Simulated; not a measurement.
# CoIr2: a trial structure relaxed, part 3 of 3

Aim: relax CoIr2 from this start, AlB2 type (P6/mmm, No. 191), and see where it ends.

DFT PBE, scalar-relativistic, plane waves, PAW. The steps go on from the part before.

## (5) Changing settings: accuracy high, ecutwfc left out

Input file input.yaml:

```yaml
crystal:
  lattice:
    - [4.3060490982, 0.0, 0.0]
    - [-2.1530245491, 3.729147909, 0.0]
    - [0.0, 0.0, 2.6513178012]
  atoms:
    - { symbol: Co, position: [0.0, 0.0, 0.0], spin: 2.06 }
    - { symbol: Ir, position: [0.3333333333, 0.6666666667, 0.5], spin: 0.29 }
    - { symbol: Ir, position: [0.6666666667, 0.3333333333, 0.5], spin: 0.29 }
kpoints:
  mp_grid: { grid: [12, 12, 18] }
hamiltonian:
  xc: pbe
scf:
  occupations: { method: gaussian, width: 0.1 }
output:
  forces: true
  eigenvalues: true
  stress: true
magnetization:
  spin_polarized: true
accuracy: high
```

The run is started by

```bash
dft run input.yaml --threads 1 --pin off --max-ram 2560MiB --backend cpu --events-out ev --progress --plain --runs-dir out
```

The log of the run:

```text
Warning: RAYON_NUM_THREADS=1 ignored (pool sized by the plan → 1); use --threads N
Engine: dft, x86_64-unknown-linux-gnu
Pseudopotentials: kind: paw
Pseudopotential: Co, paw, valence charge 17, recommended cutoff 420 eV (normal), Co.paw
Pseudopotential: Ir, paw, valence charge 17, recommended cutoff 420 eV (normal), Ir.paw
Functional definition: PBE
  parameter kappa = 0.804
  parameter beta = 0.06672455060314922
  exchange = pbe_x(kappa = kappa, mu = beta*pi^2/3)
  correlation = pbe_c(beta = beta)
Crystal: 3 atoms, lattice volume = 42.575 Å³
Basis set: ecut = 420 eV, 843 PW (Γ), exchange–correlation on 72×72×40 points (8 copies of the dense FFT grid, shifted against one another)
Bands: 33, of which v1, the nominal top of the filled ones, is band 26 counted from 1 (25 counted from 0)
Symmetry: 24 space group operations
Space group: P6/mmm (ITA 191), of the structure as read, at distance tolerance 3.5e-5 Å
Magnetic group: BNS 191.233 (UNI 1463), of the structure as read, at distance tolerance 3.5e-5 Å
k-points: 190 of 2592
Non-local potential: Co, projectors of the file, l = 0: 3, l = 1: 2, l = 2: 3, l = 3: 1
Non-local potential: Ir, projectors of the file, l = 0: 3, l = 1: 2, l = 2: 2, l = 3: 1
PAW form: soft (Blöchl's): semilocal exchange-correlation on the pseudo side does not see the compensation charge
PAW one-centre angular grid: Co, 590 points (default); XC on 64 Gauss nodes
PAW one-centre angular grid: Ir, 590 points (default); XC on 64 Gauss nodes
Initial density: superposition of atomic densities (chi_scale 0.1, normalization cell)
Starting moments: Σ|m| = 2.64 μB on 3 of 3 sites
Initial wavefunctions: pseudopotential atomic-orbital guess
Functional: x = pbe(κ = 0.804, μ = 0.2195149727645171), c = pbe(β = 0.06672455060314922)
iter 1 solved again at ethr=1.85e-3 eV; its pass at ethr=3.10e-3 eV (dr2=9.45e-1 eV) is discarded
SCF iter   1: F=—  HF=-28995.379905 eV  |F-HF|=—  |Δ(HF+E_count)|=         —  Δρ=4.17e-2 (↑2.31e-2 ↓4.17e-2)  dr2=9.47e-1  dr2_m=1.51e-1  M=2.541 μB ∫|m|=2.615 μB  β_m=0.30  ethr=1.85e-3  ⟨swp⟩=1.2  Hψ=58027  notcnv=0
Mixer restart at iter 1: flushing history
preconditioner: auto → none  [metal: Δε(μ)=0.002 eV  Ē_g=8.168 eV  σ=0.100 eV  W_gap=0.01  n_scr=8 (ndim 8)  ℏωp=29.6 eV  f_vac=0.000  D(μ)=4.02/eV (n_scr^D=56)  sad-step TF]
SCF iter   2: F=—  HF=-28995.263773 eV  |F-HF|=—  |Δ(HF+E_count)|=   1.16e-1  Δρ=2.04e-2 (↑1.89e-2 ↓2.04e-2)  dr2=4.19e-1  dr2_m=4.39e-2  M=2.478 μB ∫|m|=2.571 μB  β_m=0.45  ethr=1.85e-3  ⟨swp⟩=2.0  Hψ=15145  notcnv=0  defer=2
SCF iter   3: F=—  HF=-28995.784837 eV  |F-HF|=—  |Δ(HF+E_count)|=   5.21e-1  Δρ=3.44e-2 (↑1.18e-2 ↓3.44e-2)  dr2=7.30e-1  dr2_m=7.06e-2  M=2.620 μB ∫|m|=2.750 μB  β_m=0.34  ethr=8.21e-4  ⟨swp⟩=3.3  Hψ=25521  notcnv=0  defer=63
SCF iter   4: F=—  HF=-28995.762565 eV  |F-HF|=—  |Δ(HF+E_count)|=   2.23e-2  Δρ=4.87e-3 (↑4.87e-3 ↓4.48e-3)  dr2=1.39e-2  dr2_m=1.98e-3  M=2.471 μB ∫|m|=2.608 μB  β_m=0.48  ethr=8.21e-4  ⟨swp⟩=2.1  Hψ=18939  notcnv=0  defer=778
SCF iter   5: F=—  HF=-28995.868166 eV  |F-HF|=—  |Δ(HF+E_count)|=   1.06e-1  Δρ=7.63e-3 (↑2.14e-3 ↓7.63e-3)  dr2=2.67e-2  dr2_m=4.60e-3  M=2.431 μB ∫|m|=2.582 μB  β_m=0.48  ethr=2.72e-5  ⟨swp⟩=2.1  Hψ=17538  notcnv=0  defer=780
SCF iter   6: F=—  HF=-28995.901219 eV  |F-HF|=—  |Δ(HF+E_count)|=   3.31e-2  Δρ=1.09e-3 (↑7.42e-4 ↓1.09e-3)  dr2=4.34e-4  dr2_m=2.18e-4  M=2.429 μB ∫|m|=2.589 μB  β_m=0.65  ethr=2.72e-5  ⟨swp⟩=2.0  Hψ=24113  notcnv=0  defer=780
SCF iter   7: F=—  HF=-28995.903620 eV  |F-HF|=—  |Δ(HF+E_count)|=   2.40e-3  Δρ=6.97e-4 (↑4.15e-4 ↓6.97e-4)  dr2=1.08e-4  dr2_m=1.11e-4  M=2.421 μB ∫|m|=2.585 μB  β_m=0.83  ethr=8.52e-7  ⟨swp⟩=2.0  Hψ=20482  notcnv=0  defer=779
SCF iter   8: F=—  HF=-28995.903881 eV  |F-HF|=—  |Δ(HF+E_count)|=   2.61e-4  Δρ=1.97e-4 (↑1.07e-4 ↓1.97e-4)  dr2=6.22e-6  dr2_m=8.61e-6  M=2.419 μB ∫|m|=2.584 μB  β_m=0.90  ethr=2.11e-7  ⟨swp⟩=2.1  Hψ=19745  notcnv=0  defer=779
SCF iter   9: F=—  HF=-28995.903882 eV  |F-HF|=—  |Δ(HF+E_count)|=   1.02e-6  Δρ=2.32e-5 (↑2.32e-5 ↓2.29e-5)  dr2=8.07e-7  dr2_m=7.31e-8  M=2.418 μB ∫|m|=2.584 μB  β_m=0.78  ethr=1.22e-8  ⟨swp⟩=2.1  Hψ=18886  notcnv=0  defer=774
SCF iter  10: F=—  HF=-28995.903882 eV  |F-HF|=—  |Δ(HF+E_count)|=   1.53e-7  Δρ=6.73e-6 (↑5.23e-6 ↓6.73e-6)  dr2=9.40e-9  dr2_m=1.14e-8  M=2.418 μB ∫|m|=2.584 μB  β_m=0.83  ethr=1.58e-9  ⟨swp⟩=2.1  Hψ=17595  notcnv=0  defer=774
iter 11 met the thresholds in force, and the SCF goes on for the forces or the stress (scf.convergence.dr2_threshold)
SCF iter  11: F=-28995.903882 eV  HF=-28995.903882 eV  |F-HF|=2.11e-8  |Δ(HF+E_count)|=   1.04e-8  Δρ=6.68e-6 (↑1.63e-6 ↓6.68e-6)  dr2=2.43e-8  dr2_m=3.02e-9  M=2.418 μB ∫|m|=2.584 μB  β_m=0.91  ethr=1.84e-11  ⟨swp⟩=5.7  Hψ=43085  notcnv=0
SCF iter  12: F=—  HF=-28995.903882 eV  |F-HF|=—  |Δ(HF+E_count)|=  6.18e-10  Δρ=7.34e-7 (↑2.83e-7 ↓7.34e-7)  dr2=2.68e-10  dr2_m=2.52e-11  M=2.418 μB ∫|m|=2.584 μB  β_m=0.89  ethr=1.84e-11  ⟨swp⟩=1.7  Hψ=13414  notcnv=0
SCF iter  13: F=—  HF=-28995.903882 eV  |F-HF|=—  |Δ(HF+E_count)|=  3.64e-12  Δρ=3.39e-7 (↑1.27e-7 ↓3.39e-7)  dr2=6.66e-11  dr2_m=6.05e-12  M=2.418 μB ∫|m|=2.584 μB  β_m=0.84  ethr=1.00e-12  ⟨swp⟩=2.0  Hψ=15476  notcnv=0
SCF iter  14: F=—  HF=-28995.903882 eV  |F-HF|=—  |Δ(HF+E_count)|=  1.46e-11  Δρ=1.08e-7 (↑3.83e-8 ↓1.08e-7)  dr2=4.62e-12  dr2_m=1.24e-12  M=2.418 μB ∫|m|=2.584 μB  β_m=0.89  ethr=1.00e-12  ⟨swp⟩=1.0  Hψ=12540  notcnv=0
SCF iter  15: F=-28995.903882 eV  HF=-28995.903882 eV  |F-HF|=7.28e-12  |Δ(HF+E_count)|=  3.64e-12  Δρ=2.41e-8 (↑8.95e-9 ↓2.41e-8)  dr2=4.60e-13  dr2_m=4.38e-14  M=2.418 μB ∫|m|=2.584 μB  ethr=1.00e-12  ⟨swp⟩=2.0  Hψ=36034  notcnv=0
SCF 1 converged in 15 iterations: F = -28995.903882 eV  dr2 = 4.60e-13
SCF converged after 15 iterations
Magnetization: 2.4185 μB (26.7092 up, 24.2908 down)
Absolute magnetization: 2.5839 μB (∫|ρ↑−ρ↓|, with the PAW one-centre terms)
Spin contamination: 0.1090 ħ² per cell (⟨S²⟩ above its minimum at these occupations)
Per-site moments (μB) at R_I (Å): [(1.9022371379437988, 1.093668592995), (0.28026641202443675, 1.0255156749728376), (0.2802664120244367, 1.0255156749728376)]
Free energy (F): -28995.903882 eV
Harris-Foulkes:  -28995.903882 eV  (|F-HF|=7.28e-12)
Internal energy: -28995.883003 eV  (E = F + TS)
E sigma→0 (E₀):  -28995.893442 eV
Entropy (-TS):   -0.020880 eV (-6.960 meV/atom)
Fermi energy:    21.551825 eV
--- Per-component energies (eV) ---
  E_band       = -496.205025
  E_kinetic    = 1692.680134
  E_local      = -5369.377716  (includes V_loc(G=0)·N_el)
  E_nonlocal   = 604.188641
  E_hartree    = 2165.789239
  E_xc         = -692.318076
  E_vxc        = -801.826485  (∫ρ·V_xc dr)
  E_paw        = -19963.025290  (= ΣΔE_a)
  E_vpaw       = -953.448275  (= ΣTr[D̂ρ^β])
  E_aug_tail   = 0.000213  (compensation charges beyond the density's cutoff)
  E_ewald      = -7433.820148
  E_smearing   = -0.020880  (= −TS)
  E_closure    = 0.000000  (closes the sum)
  Σ components = -28995.903882   (vs F -28995.903882, Δ=0.00e0)
--- Forces (eV/Å), atoms counted from 1 ---
  atom   1  Co    -0.00000000     0.00000000     0.00000000
  atom   2  Ir     0.00000000    -0.00000000     0.00000000
  atom   3  Ir     0.00000000     0.00000000     0.00000000
  max |Σ_I F_I| component: 4.21e-30 eV/Å
--- Stress (GPa, compression-positive) ---
        0.036013      -0.000000       0.000000
       -0.000000       0.036013       0.000000
        0.000000       0.000000       0.014427
  P = ⅓ Tr σ = 0.0288 GPa (0.288 kbar)
--- Band table (eV; the first three rows and the last of 380) ---
  k-point 0 ↑: bands = ["-74.7692", "-71.1108", "-71.0047", "-38.0598", "-38.0598", "-37.9241", "-28.3640", "-28.3640", "-27.7049", "-27.7049", "-27.6480", "-27.5106", "11.6664", "15.2935", "16.8549", "17.2039", "17.2039", "17.6308", "17.6308", "18.4901", "18.7927", "18.7927", "19.3325", "19.3325", "19.7032", "19.7032", "22.0904", "22.0904", "26.9694", "27.7602", "27.7602", "29.6573", "29.6573"]
  k-point 1 ↑: bands = ["-74.7690", "-71.1099", "-71.0038", "-38.0595", "-38.0595", "-37.9266", "-28.3623", "-28.3623", "-27.7035", "-27.7035", "-27.6646", "-27.5260", "11.7523", "15.3759", "17.0017", "17.1897", "17.1897", "17.5868", "17.5868", "18.5364", "18.7171", "18.7171", "19.3420", "19.3420", "19.7264", "19.7264", "22.0054", "22.0054", "26.9879", "27.9163", "27.9163", "29.7370", "29.7370"]
  k-point 2 ↑: bands = ["-74.7683", "-71.1073", "-71.0013", "-38.0588", "-38.0588", "-37.9338", "-28.3573", "-28.3573", "-27.7122", "-27.6997", "-27.6997", "-27.5703", "12.0017", "15.6188", "17.1499", "17.1499", "17.4289", "17.4289", "17.4368", "18.5661", "18.5661", "18.6735", "19.3633", "19.3633", "19.7752", "19.7752", "21.7796", "21.7796", "27.0472", "28.3503", "28.3503", "29.9553", "29.9553"]
  k-point 189 ↓: bands = ["-72.5187", "-70.8596", "-70.8596", "-35.8534", "-35.8444", "-35.8444", "-28.1832", "-27.8634", "-27.8634", "-27.7892", "-27.7892", "-27.3828", "14.8124", "16.0093", "16.7658", "16.7658", "17.1535", "17.1535", "19.0147", "19.0147", "20.3453", "20.6261", "20.6261", "22.1009", "22.7763", "23.2332", "23.2332", "23.2665", "26.1501", "26.1501", "27.7203", "27.7203", "28.0498"]
```

It took 62 s on 1 thread of Intel Xeon Platinum 8259CL at 2.50GHz (Skylake/Cascade Lake), shared host; peak memory 0.71 GiB.

| run | ending | energy change | pressure (GPa) | gap (eV) | abs. moment (μB) | force (eV/Å) | cycles | time |
| --- | --- | --- | --- | --- | --- | --- | --- | --- |
| step 4 | converged | 0 | 0.0 | 0.00 | 2.58 | 0.00 | - | 3.6 min |
| variant | converged | 0.0 meV/atom | 0.0 | 0.00 | 2.58 | 0.00 | 15 | 62 s |

The changed input (accuracy level) leaves the energy the same to the digits printed.

## (6) Results

What follows sums up all 3 parts. Changes of volume or cell count from the first structure of part 1.

Formation energies count from the elements, computed with the same settings in runs not shown here.

| quantity | value |
| --- | --- |
| cell | a = 4.306 Å, b = 4.306 Å, c = 2.651 Å, α = 90.00°, β = 90.00°, γ = 120.00° |
| space group | P6/mmm (No. 191) |
| volume | 14.19 Å³/atom |
| gap on the mesh | none (metal) |
| formation energy from the elements | +0.295 eV/atom |
| largest moment | 1.90 μB |

In words: The space group stayed P6/mmm, and from the first guess the volume went from 11.52 to 14.19 Å³/atom. The formation energy of +0.29 eV/atom is positive, so the elements lie lower than this structure; another structure of the compound can lie lower. The runs treat Ir without spin-orbit coupling.
